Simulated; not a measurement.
# In: one candidate structure

Where does In go from the start given, O type (C2/m, No. 12)?

Computed with an electronic-structure code (DFT PBE, scalar-relativistic, plane waves, PAW, unless a step's input says otherwise).

## (1) The structure to begin with

It takes space group C2/m (No. 12, monoclinic). The conventional cell has a = 11.680 Å, b = 8.255 Å, c = 5.439 Å, α = 90.00°, β = 116.30°, γ = 90.00°. In (site symmetry m) has 1 In at 1.76 Å as nearest neighbours. Around In (site symmetry 1) lie 1 In at 1.77 Å.

Coordinates:

```
CELL_PARAMETERS angstrom
5.84015 -4.12768 0.00000
5.84015 4.12768 0.00000
-2.40969 0.00000 4.87563
ATOMIC_POSITIONS crystal
In 0.82600 0.82600 0.17400
In 0.17400 0.17400 0.82600
In 0.24800 0.24800 0.18600
In 0.75200 0.75200 0.81400
In 0.76910 0.30290 0.18100
In 0.69710 0.23090 0.81900
In 0.23090 0.69710 0.81900
In 0.30290 0.76910 0.18100
```

## (2) A first look at the start

File input.yaml:

```yaml
crystal:
  lattice:
    - [5.8401538275, -4.1276771029, 0.0]
    - [5.8401538275, 4.1276771029, 0.0]
    - [-2.4096899697, 0.0, 4.8756271424]
  atoms:
    - { symbol: In, position: [0.826, 0.826, 0.174] }
    - { symbol: In, position: [0.174, 0.174, 0.826] }
    - { symbol: In, position: [0.248, 0.248, 0.186] }
    - { symbol: In, position: [0.752, 0.752, 0.814] }
    - { symbol: In, position: [0.7691, 0.3029, 0.181] }
    - { symbol: In, position: [0.6971, 0.2309, 0.819] }
    - { symbol: In, position: [0.2309, 0.6971, 0.819] }
    - { symbol: In, position: [0.3029, 0.7691, 0.181] }
basis:
  ecutwfc: 420
kpoints:
  mp_grid: { grid: [4, 4, 4] }
hamiltonian:
  xc: pbe
scf:
  occupations: { method: gaussian, width: 0.1 }
  lower_state_search: "off"
output:
  forces: true
  stress: true
  eigenvalues: true
```

The log of the run:

```text
[... 31 lines left out ...]
SCF 1 converged in 9 iterations: F = -44732.178405 eV  dr2 = 1.86e-8
SCF converged after 9 iterations
Free energy (F): -44732.178405 eV
Harris-Foulkes:  -44732.178405 eV  (|F-HF|=3.78e-9)
Internal energy: -44732.165074 eV  (E = F + TS)
E sigma→0 (E₀):  -44732.171740 eV
Entropy (-TS):   -0.013332 eV (-1.666 meV/atom)
Fermi energy:    8.695596 eV
--- Per-component energies (eV) ---
  E_band       = -495.078878
  E_kinetic    = 1978.483765
  E_local      = -11523.305246  (includes V_loc(G=0)·N_el)
  E_nonlocal   = 2966.368752
  E_hartree    = 4648.108738
  E_xc         = -1747.040404
  E_vxc        = -822.479277  (∫ρ·V_xc dr)
  E_paw        = -33221.164071  (= ΣΔE_a)
  E_vpaw       = -2390.361744  (= ΣTr[D̂ρ^β])
  E_aug_tail   = 0.000207  (compensation charges beyond the density's cutoff)
  E_ewald      = -7833.616815
  E_smearing   = -0.013332  (= −TS)
  E_closure    = -0.000000  (closes the sum)
  Σ components = -44732.178405   (vs F -44732.178405, Δ=0.00e0)
--- Forces (eV/Å), atoms counted from 1 ---
  atom   1  In    -0.16793169    -0.00000000    46.72523325
  atom   2  In     0.16793169     0.00000000   -46.72523325
  atom   3  In    -0.01888021     0.00000000    46.72354243
  atom   4  In     0.01888021    -0.00000000   -46.72354243
  atom   5  In    -0.79061535     0.10697838    45.17347862
  atom   6  In     0.79061535     0.10697838   -45.17347862
  atom   7  In     0.79061535    -0.10697838   -45.17347862
  atom   8  In    -0.79061535    -0.10697838    45.17347862
  max |Σ_I F_I| component: 7.11e-15 eV/Å
--- Stress (GPa, compression-positive) ---
       -0.606951      -0.000000      -2.234277
       -0.000000      -1.862366       0.000000
       -2.234277       0.000000     216.580725
  P = ⅓ Tr σ = 71.3705 GPa (713.705 kbar)
--- Band table (eV; the first three rows and the last of 24) ---
  k-point 0: bands = ["-11.6398", "-11.6296", "-11.5861", "-11.5815", "-10.2020", "-10.1899", "-10.1849", "-10.1758", "-10.0798", "-10.0797", "-10.0778", "-10.0778", "-7.6465", "-7.5768", "-7.5477", "-7.5281", "-7.4322", "-7.4294", "-7.4226", "-7.3178", "-6.7007", "-6.6433", "-6.6396", "-6.6133", "-6.5467", "-6.5316", "-6.5308", "-6.4684", "-5.6864", "-5.6674", "-5.6560", "-5.6376", "-5.5740", "-5.5708", "-5.5682", "-5.5645", "-5.0035", "-4.8869", "-4.8048", "-4.7624", "-0.9542", "1.5011", "1.5609", "3.0347", "4.9513", "5.0283", "6.1182", "6.6395", "7.0337", "7.2516", "7.4068", "7.5621", "8.4508", "8.7066", "8.8199", "9.4604", "11.6338", "12.5244", "12.5411", "12.5638", "12.7746", "12.9278", "13.3508"]
  k-point 1: bands = ["-11.6355", "-11.6292", "-11.5846", "-11.5836", "-10.1984", "-10.1870", "-10.1853", "-10.1729", "-10.0886", "-10.0854", "-10.0852", "-10.0820", "-7.6501", "-7.5759", "-7.5491", "-7.5293", "-7.4311", "-7.4287", "-7.4217", "-7.3181", "-6.6966", "-6.6450", "-6.6371", "-6.6113", "-6.5473", "-6.5333", "-6.5308", "-6.4680", "-5.6678", "-5.6659", "-5.6638", "-5.6446", "-5.5711", "-5.5657", "-5.5607", "-5.5474", "-4.9920", "-4.8849", "-4.8031", "-4.7621", "-0.7167", "1.5607", "1.5847", "2.8855", "4.1378", "5.2720", "5.3619", "5.8654", "6.2487", "6.4108", "7.6295", "8.8028", "10.0564", "10.3027", "10.4436", "10.6331", "11.0556", "11.4726", "11.7801", "12.1468", "12.4455", "12.4617", "12.6453"]
  k-point 2: bands = ["-11.6318", "-11.6281", "-11.5845", "-11.5827", "-10.1948", "-10.1945", "-10.1843", "-10.1629", "-10.0955", "-10.0930", "-10.0890", "-10.0884", "-7.6537", "-7.5747", "-7.5505", "-7.5305", "-7.4300", "-7.4276", "-7.4214", "-7.3184", "-6.6923", "-6.6468", "-6.6348", "-6.6095", "-6.5479", "-6.5333", "-6.5325", "-6.4675", "-5.6768", "-5.6715", "-5.6640", "-5.6412", "-5.5618", "-5.5521", "-5.5416", "-5.5364", "-4.9802", "-4.8847", "-4.8027", "-4.7618", "-0.3965", "1.6274", "1.6447", "2.7535", "2.9642", "4.9978", "5.0189", "5.6787", "6.8431", "6.8746", "8.1942", "8.6314", "9.2854", "9.6309", "10.0783", "11.8459", "11.9058", "12.0235", "12.3426", "12.3582", "12.4520", "12.9394", "13.3295"]
  k-point 23: bands = ["-11.6301", "-11.6297", "-11.5835", "-11.5828", "-10.1841", "-10.1814", "-10.1771", "-10.1763", "-10.1060", "-10.0974", "-10.0930", "-10.0902", "-7.6168", "-7.5631", "-7.5267", "-7.4825", "-7.4737", "-7.4677", "-7.4085", "-7.3659", "-6.6712", "-6.6394", "-6.6246", "-6.5949", "-6.5593", "-6.5532", "-6.5256", "-6.4951", "-5.6652", "-5.6500", "-5.6455", "-5.6350", "-5.5846", "-5.5710", "-5.5573", "-5.5396", "-4.9505", "-4.8858", "-4.8231", "-4.7768", "0.1457", "0.6977", "1.5359", "2.0016", "4.5400", "5.0608", "5.2094", "5.5126", "6.9648", "7.4015", "7.5806", "7.9563", "9.3745", "10.2147", "10.2321", "10.7708", "11.6324", "11.8837", "12.3811", "13.0051", "13.2126", "13.5092", "13.7072"]
```

It took 7.2 s on 4 threads of an x86-64 CPU, shared host; peak memory 0.85 GiB.

From the probe: pressure 71.4 GPa, largest force 46.73 eV/Å, gap on this mesh none (metal). Stress or forces are large, so a loose relaxation on a coarse mesh comes first.

## (3) Rough relaxation on the coarse mesh

Changes to input.yaml since step 2:

```diff
@@ -27 +27,6 @@
   eigenvalues: true
+relax:
+  adjacent_minimum: "off"
+  f_tol: 0.04
+  max_steps: 70
+  cell: { stress_tol: 0.4 }
```

The log of the run:

```text
Warning: RAYON_NUM_THREADS=4 ignored (pool sized by the plan → 4); use --threads N
Engine: dft, x86_64-unknown-linux-gnu
Pseudopotentials: kind: paw
Pseudopotential: In, paw, valence charge 13, recommended cutoff 420 eV (normal), In.paw
Functional definition: PBE
  parameter kappa = 0.804
  parameter beta = 0.06672455060314922
  exchange = pbe_x(kappa = kappa, mu = beta*pi^2/3)
  correlation = pbe_c(beta = beta)
Crystal: 8 atoms, lattice volume = 235.066 Å³
Basis set: ecut = 420 eV, 4569 PW (Γ), exchange–correlation on 96×96×80 points (8 copies of the dense FFT grid, shifted against one another)
Bands: 63, of which v1, the nominal top of the filled ones, is band 52 counted from 1 (51 counted from 0)
Symmetry: 4 space group operations
Space group: C2/m (ITA 12), of the structure as read, at distance tolerance 6.2e-5 Å
k-points: 24 of 64
Non-local potential: In, projectors of the file, l = 0: 2, l = 1: 2, l = 2: 2, l = 3: 2
PAW form: soft (Blöchl's): semilocal exchange-correlation on the pseudo side does not see the compensation charge
PAW one-centre angular grid: In, 590 points (default); XC on 64 Gauss nodes
Initial density: superposition of atomic densities (neutral atoms: chi_scale 0, normalization atom), corrected by the library's trained network
Initial wavefunctions: pseudopotential atomic-orbital guess
Functional: x = pbe(κ = 0.804, μ = 0.2195149727645171), c = pbe(β = 0.06672455060314922)
SCF iter   1: F=—  HF=-44732.311528 eV  |F-HF|=—  |Δ(HF+E_count)|=         —  Δρ=1.12e-2  dr2=4.60e-1  ethr=1.77e-3  ⟨swp⟩=8.3  Hψ=7133  notcnv=0  defer=5
preconditioner: auto → Kerker (q_TF=auto, 2.382 Å⁻¹)  [metal: Δε(μ)=0.031 eV  Ē_g=16.150 eV  σ=0.100 eV  W_gap=0.17  n_scr=50 (ndim 8)  ℏωp=24.7 eV  f_vac=0.001  D(μ)=2.69/eV (n_scr^D=14)]
SCF iter   2: F=—  HF=-44732.222427 eV  |F-HF|=—  |Δ(HF+E_count)|=   8.91e-2  Δρ=5.53e-3  dr2=1.64e-1  ethr=4.42e-4  ⟨swp⟩=3.0  Hψ=3143  notcnv=0  defer=95
SCF iter   3: F=—  HF=-44732.184452 eV  |F-HF|=—  |Δ(HF+E_count)|=   3.80e-2  Δρ=1.65e-3  dr2=2.41e-2  ethr=1.58e-4  ⟨swp⟩=2.4  Hψ=2191  notcnv=0  defer=95
SCF iter   4: F=—  HF=-44732.178722 eV  |F-HF|=—  |Δ(HF+E_count)|=   5.73e-3  Δρ=5.36e-4  dr2=1.27e-3  ethr=2.32e-5  ⟨swp⟩=2.0  Hψ=1664  notcnv=0  defer=95
SCF iter   5: F=—  HF=-44732.178785 eV  |F-HF|=—  |Δ(HF+E_count)|=   6.31e-5  Δρ=1.48e-4  dr2=7.46e-5  ethr=1.22e-6  ⟨swp⟩=2.8  Hψ=2528  notcnv=0  defer=95
SCF iter   6: F=—  HF=-44732.178402 eV  |F-HF|=—  |Δ(HF+E_count)|=   3.83e-4  Δρ=5.73e-5  dr2=1.33e-5  ethr=7.17e-8  ⟨swp⟩=2.0  Hψ=2753  notcnv=0  defer=105
SCF iter   7: F=—  HF=-44732.178405 eV  |F-HF|=—  |Δ(HF+E_count)|=   2.62e-6  Δρ=1.75e-5  dr2=1.43e-6  ethr=1.28e-8  ⟨swp⟩=3.0  Hψ=2683  notcnv=0  defer=105
SCF iter   8: F=—  HF=-44732.178405 eV  |F-HF|=—  |Δ(HF+E_count)|=   5.50e-7  Δρ=5.68e-6  dr2=1.75e-7  ethr=1.38e-9  ⟨swp⟩=2.0  Hψ=1683  notcnv=0  defer=105
SCF iter   9: F=-44732.178405 eV  HF=-44732.178405 eV  |F-HF|=3.76e-9  |Δ(HF+E_count)|=   5.23e-8  Δρ=1.84e-6  dr2=1.86e-8  ethr=9.62e-11  ⟨swp⟩=10.5  Hψ=6595  notcnv=0
SCF 1 converged in 9 iterations: F = -44732.178405 eV  dr2 = 1.86e-8
relax step   1: F+E_penalty+E_count = -44732.17840549 eV  Δ(F+E_penalty+E_count) = +0.000e0 eV  max|allowed force component| = 4.673e1 eV/Å  Δτ_max = 0.0000 Å  P = +71.370 GPa  Ω = 235.066 Å³  (9 SCF iters, dr2 threshold 1.00e-7 eV, accepted)
[... from here on, the SCF cycles and remarks between the steps are left out ...]
relax step   2: F+E_penalty+E_count = -44773.30320049 eV  Δ(F+E_penalty+E_count) = -4.112e1 eV  max|allowed force component| = 8.964e0 eV/Å  Δτ_max = 0.1962 Å  P = +13.748 GPa  Ω = 242.968 Å³  energy of the carried Pulay correction = -1.358e-2 eV  (8 SCF iters, dr2 threshold 8.00e-7 eV, accepted)
relax step   3: F+E_penalty+E_count = -44777.26209608 eV  Δ(F+E_penalty+E_count) = -3.959e0 eV  max|allowed force component| = 5.605e0 eV/Å  Δτ_max = 0.1659 Å  P = +8.607 GPa  Ω = 235.925 Å³  energy of the carried Pulay correction = -1.502e-3 eV  (7 SCF iters, dr2 threshold 8.00e-7 eV, accepted)
relax step   4: F+E_penalty+E_count = -44780.49580351 eV  Δ(F+E_penalty+E_count) = -3.234e0 eV  max|allowed force component| = 2.771e0 eV/Å  Δτ_max = 0.0793 Å  P = +5.151 GPa  Ω = 221.571 Å³  energy of the carried Pulay correction = +2.450e-2 eV  (6 SCF iters, dr2 threshold 8.00e-7 eV, accepted)
relax step   5: F+E_penalty+E_count = -44781.95045708 eV  Δ(F+E_penalty+E_count) = -1.455e0 eV  max|allowed force component| = 1.104e0 eV/Å  Δτ_max = 0.1950 Å  P = +3.991 GPa  Ω = 211.609 Å³  energy of the carried Pulay correction = +4.373e-2 eV  (7 SCF iters, dr2 threshold 8.00e-7 eV, accepted)
relax step   6: F+E_penalty+E_count = -44782.28533638 eV  Δ(F+E_penalty+E_count) = -3.349e-1 eV  max|allowed force component| = 4.247e-1 eV/Å  Δτ_max = 0.2000 Å  P = +3.521 GPa  Ω = 210.791 Å³  energy of the carried Pulay correction = +4.536e-2 eV  (6 SCF iters, dr2 threshold 8.00e-7 eV, accepted)
relax step   7: F+E_penalty+E_count = -44782.47709368 eV  Δ(F+E_penalty+E_count) = -1.918e-1 eV  max|allowed force component| = 1.197e-1 eV/Å  Δτ_max = 0.2000 Å  P = +2.635 GPa  Ω = 212.765 Å³  energy of the carried Pulay correction = +4.145e-2 eV  (6 SCF iters, dr2 threshold 8.00e-7 eV, accepted)
relax step   8: F+E_penalty+E_count = -44782.60023194 eV  Δ(F+E_penalty+E_count) = -1.231e-1 eV  max|allowed force component| = 5.952e-2 eV/Å  Δτ_max = 0.2000 Å  P = +1.124 GPa  Ω = 218.390 Å³  energy of the carried Pulay correction = +3.053e-2 eV  (6 SCF iters, dr2 threshold 8.00e-7 eV, accepted)
relax step   9: F+E_penalty+E_count = -44782.62526383 eV  Δ(F+E_penalty+E_count) = -2.503e-2 eV  max|allowed force component| = 1.210e-2 eV/Å  Δτ_max = 0.1615 Å  P = -0.130 GPa  Ω = 224.266 Å³  energy of the carried Pulay correction = +1.947e-2 eV  (6 SCF iters, dr2 threshold 8.00e-7 eV, accepted)
relax step  10: F+E_penalty+E_count = -44782.63730853 eV  Δ(F+E_penalty+E_count) = -1.204e-2 eV  max|allowed force component| = 9.134e-3 eV/Å  Δτ_max = 0.0620 Å  P = +0.049 GPa  Ω = 223.120 Å³  energy of the carried Pulay correction = +2.160e-2 eV  (5 SCF iters, dr2 threshold 8.00e-7 eV, accepted)
relax step  11: F+E_penalty+E_count = -44782.62244128 eV  Δ(F+E_penalty+E_count) = +1.487e-2 eV  max|allowed force component| = 4.013e-2 eV/Å  Δτ_max = 0.1988 Å  P = +0.392 GPa  Ω = 221.188 Å³  energy of the carried Pulay correction = +2.522e-2 eV  (6 SCF iters, dr2 threshold 6.80e-7 eV, rejected (line search))
relax step  12: F+E_penalty+E_count = -44782.66891073 eV  Δ(F+E_penalty+E_count) = -3.160e-2 eV  max|allowed force component| = 2.383e-2 eV/Å  Δτ_max = 0.0722 Å  P = -0.055 GPa  Ω = 223.119 Å³  energy of the carried Pulay correction = +2.160e-2 eV  (8 SCF iters, accepted)
relax step  13: F+E_penalty+E_count = -44782.71973142 eV  Δ(F+E_penalty+E_count) = -5.082e-2 eV  max|allowed force component| = 2.727e-2 eV/Å  Δτ_max = 0.0679 Å  P = +0.233 GPa  Ω = 219.859 Å³  energy of the carried Pulay correction = +2.773e-2 eV  (6 SCF iters, dr2 threshold 5.44e-7 eV, accepted)
relax step  14: F+E_penalty+E_count = -44782.84560868 eV  Δ(F+E_penalty+E_count) = -1.259e-1 eV  max|allowed force component| = 7.473e-2 eV/Å  Δτ_max = 0.0509 Å  P = +0.341 GPa  Ω = 217.138 Å³  energy of the carried Pulay correction = +3.293e-2 eV  (5 SCF iters, dr2 threshold 8.00e-7 eV, accepted)
relax step  15: F+E_penalty+E_count = -44782.67829913 eV  Δ(F+E_penalty+E_count) = +1.673e-1 eV  max|allowed force component| = 4.821e-1 eV/Å  Δτ_max = 0.1092 Å  P = +1.101 GPa  Ω = 216.582 Å³  energy of the carried Pulay correction = +3.400e-2 eV  (6 SCF iters, dr2 threshold 8.00e-7 eV, rejected (line search))
relax step  16: F+E_penalty+E_count = -44782.86141145 eV  Δ(F+E_penalty+E_count) = -1.580e-2 eV  max|allowed force component| = 3.178e-2 eV/Å  Δτ_max = 0.0344 Å  P = -0.346 GPa  Ω = 221.634 Å³  energy of the carried Pulay correction = +2.438e-2 eV  (8 SCF iters, accepted)
relax step  17: F+E_penalty+E_count = -44782.87205203 eV  Δ(F+E_penalty+E_count) = -1.064e-2 eV  max|allowed force component| = 4.448e-3 eV/Å  Δτ_max = 0.0247 Å  P = +0.301 GPa  Ω = 218.834 Å³  energy of the carried Pulay correction = +2.968e-2 eV  (5 SCF iters, dr2 threshold 8.00e-7 eV, accepted)
relax step  18: F+E_penalty+E_count = -44782.87230127 eV  Δ(F+E_penalty+E_count) = -2.492e-4 eV  max|allowed force component| = 1.826e-3 eV/Å  Δτ_max = 0.0094 Å  P = +0.011 GPa  Ω = 220.014 Å³  energy of the carried Pulay correction = +2.743e-2 eV  (4 SCF iters, dr2 threshold 8.00e-7 eV, accepted)
relax step  19: F+E_penalty+E_count = -44782.89036764 eV  Δ(F+E_penalty+E_count) = -1.807e-2 eV  max|allowed force component| = 1.790e-3 eV/Å  Δτ_max = 0.0000 Å  P = -0.071 GPa  Ω = 220.014 Å³  stress off target by 2.36e-1 GPa  SCF on the basis re-selected at this cell (its energy is not comparable with the rows above)  (5 SCF iters)
basis re-selected at this cell: Δ(F+E_penalty+E_count) = -1.807e-2 eV, ΔP = -0.081 GPa vs the last step (what re-selecting the basis moved, of the pressure what is left beyond the Pulay correction that the steps carried, after the strain that the cell walked since its last selection, with what the two solves' SCF thresholds leave and, on support functions, any second-order correction that the steps lacked; it is no measure of the basis error at this ecutwfc). The dense FFT grid was sized anew with the basis: this SCF ran on 48×48×45 points, the steps before it on 48×48×40, so part of this shift can come from that change (see relax.cell in the input reference). This SCF's stress stands 2.36e-1 GPa from its target on what of the cell is left free (relax.cell.stress_tol is 4.00e-1 GPa) and its largest allowed force component is 1.79e-3 eV/Å (relax.f_tol is 4.00e-2 eV/Å): within both
SCF converged after 5 iterations
Free energy (F): -44782.890368 eV
Harris-Foulkes:  -44782.890368 eV  (|F-HF|=8.00e-11)
Internal energy: -44782.874561 eV  (E = F + TS)
E sigma→0 (E₀):  -44782.882464 eV
Entropy (-TS):   -0.015807 eV (-1.976 meV/atom)
Fermi energy:    9.516797 eV
--- Per-component energies (eV) ---
  E_band       = -255.826923
  E_kinetic    = 1927.197225
  E_local      = -8865.875376  (includes V_loc(G=0)·N_el)
  E_nonlocal   = 2928.250887
  E_hartree    = 3471.732114
  E_xc         = -1726.297028
  E_vxc        = -797.530312  (∫ρ·V_xc dr)
  E_paw        = -33216.868686  (= ΣΔE_a)
  E_vpaw       = -2391.333769  (= ΣTr[D̂ρ^β])
  E_aug_tail   = 0.000208  (compensation charges beyond the density's cutoff)
  E_ewald      = -9301.013905
  E_smearing   = -0.015807  (= −TS)
  E_closure    = -0.000000  (closes the sum)
  Σ components = -44782.890368   (vs F -44782.890368, Δ=0.00e0)
--- Forces (eV/Å), atoms counted from 1 ---
  atom   1  In    -0.00179002     0.00000000    -0.00105920
  atom   2  In     0.00179002    -0.00000000     0.00105920
  atom   3  In     0.00035187     0.00000000    -0.00098319
  atom   4  In    -0.00035187    -0.00000000     0.00098319
  atom   5  In     0.00129859     0.00055385     0.00065546
  atom   6  In    -0.00129859     0.00055385    -0.00065546
  atom   7  In    -0.00129859    -0.00055385    -0.00065546
  atom   8  In     0.00129859    -0.00055385     0.00065546
  max |Σ_I F_I| component: 2.17e-19 eV/Å
--- Stress (GPa, compression-positive) ---
       -0.094068       0.000000      -0.027841
        0.000000      -0.236265       0.000000
       -0.027841       0.000000       0.118806
  P = ⅓ Tr σ = -0.0705 GPa (-0.705 kbar)
--- Band table (eV; the first three rows and the last of 24) ---
  k-point 0: bands = ["-5.3227", "-5.2254", "-5.1821", "-5.1821", "-5.1632", "-5.1631", "-5.1456", "-5.1438", "-5.1438", "-5.1318", "-5.1302", "-5.0956", "-5.0956", "-5.0956", "-5.0955", "-5.0255", "-4.9496", "-4.9461", "-4.9459", "-4.9406", "-4.9361", "-4.9361", "-4.8225", "-4.8224", "-4.7914", "-4.7889", "-4.7846", "-4.7846", "-4.7808", "-4.7750", "-4.7750", "-4.7462", "-4.7420", "-4.7340", "-4.7194", "-4.7194", "-4.7108", "-4.7098", "-4.5964", "-4.5963", "0.3543", "5.3245", "5.3246", "5.3370", "5.3912", "5.4299", "6.4322", "6.4322", "6.4486", "6.4633", "6.5329", "8.1899", "8.1902", "8.5327", "8.5330", "12.2893", "12.2895", "13.5089", "13.5091", "15.2323", "15.3021", "15.3075", "15.3075"]
[... 3 lines left out ...]
--- Relaxed structure (18 steps of the walk, 16 accepted, 1 SCFs on fresh bases) ---
  F+E_penalty+E_count = -44782.89036764 eV   max|allowed force component| = 1.790e-3 eV/Å   (the final SCF, on the basis selected at the relaxed cell)
  cell:  # Å, volume = 220.0144 Å³
    - [6.303004720076043, -3.187304366190551, -0.3442493183038979]
    - [6.303004720076043, 3.187304366190551, -0.34424931830389743]
    - [-2.888060669496839, 1.856919816287234e-16, 5.63356489788888]
  atoms:
    - { symbol: In, position: [0.7503111223530343, 0.7503111223530342, 0.24881085730039404] }
    - { symbol: In, position: [0.24968887764696573, 0.24968887764696568, 0.7511891426996062] }
    - { symbol: In, position: [0.2500415850967107, 0.25004158509671076, 0.25182432864037835] }
    - { symbol: In, position: [0.7499584149032892, 0.7499584149032893, 0.7481756713596217] }
    - { symbol: In, position: [0.7496984793072977, 0.24978910642089683, 0.24965899630447508] }
    - { symbol: In, position: [0.7502108935791034, 0.2503015206927024, 0.7503410036955251] }
    - { symbol: In, position: [0.2503015206927024, 0.7502108935791033, 0.7503410036955253] }
    - { symbol: In, position: [0.2497891064208968, 0.7496984793072978, 0.24965899630447502] }
```

It took 2.4 min on 4 threads of an x86-64 CPU, shared host; peak memory 0.9 GiB.

Step by step:

```csv
step,E - E(step 1) (eV/cell),largest force component (eV/Å),pressure (GPa),volume (Å³)
1,0.0000,46.7252,71.37,235.07
2,-41.1248,8.9638,13.75,242.97
3,-45.0837,5.6049,8.61,235.93
4,-48.3174,2.7709,5.15,221.57
5,-49.7721,1.1036,3.99,211.61
6,-50.1069,0.4247,3.52,210.79
7,-50.2987,0.1197,2.64,212.76
8,-50.4218,0.0595,1.12,218.39
9,-50.4469,0.0121,-0.13,224.27
10,-50.4589,0.0091,0.05,223.12
11,-50.4440,0.0401,0.39,221.19
12,-50.4905,0.0238,-0.05,223.12
13,-50.5413,0.0273,0.23,219.86
14,-50.6672,0.0747,0.34,217.14
15,-50.4999,0.4821,1.10,216.58
16,-50.6830,0.0318,-0.35,221.63
17,-50.6936,0.0044,0.30,218.83
18,-50.6939,0.0018,0.01,220.01
19,-50.7120,0.0018,-0.07,220.01
```

Step 1 is the start. Step 19 repeats the geometry before it on a plane-wave basis chosen anew for that cell, so its energy need not be comparable with the rows above. The walk judges its steps with a correction for the finite basis (Pulay term) that this column leaves out, so accepted steps can climb here and lower ones be refused.

Lengths and angles in the start's conventional setting:

|  | before | after | change |
| --- | --- | --- | --- |
| a (Å) | 11.680 | 12.625 | +8.1 % |
| b (Å) | 8.255 | 6.375 | -22.8 % |
| c (Å) | 5.439 | 6.331 | +16.4 % |
| β (°) | 116.30 | 120.27 | +3.4 % |
| volume (Å³/atom) | 29.38 | 27.50 | -6.4 % |
| shortest distance (Å) | 1.755 | 3.164 | +80.2 % |
| space group (0.01 Å) | C2/m | C2/m | same |

The run keeps the 4 symmetry operations of the start, so it could not have lowered the symmetry.

(Continued in part 2 of 2.)
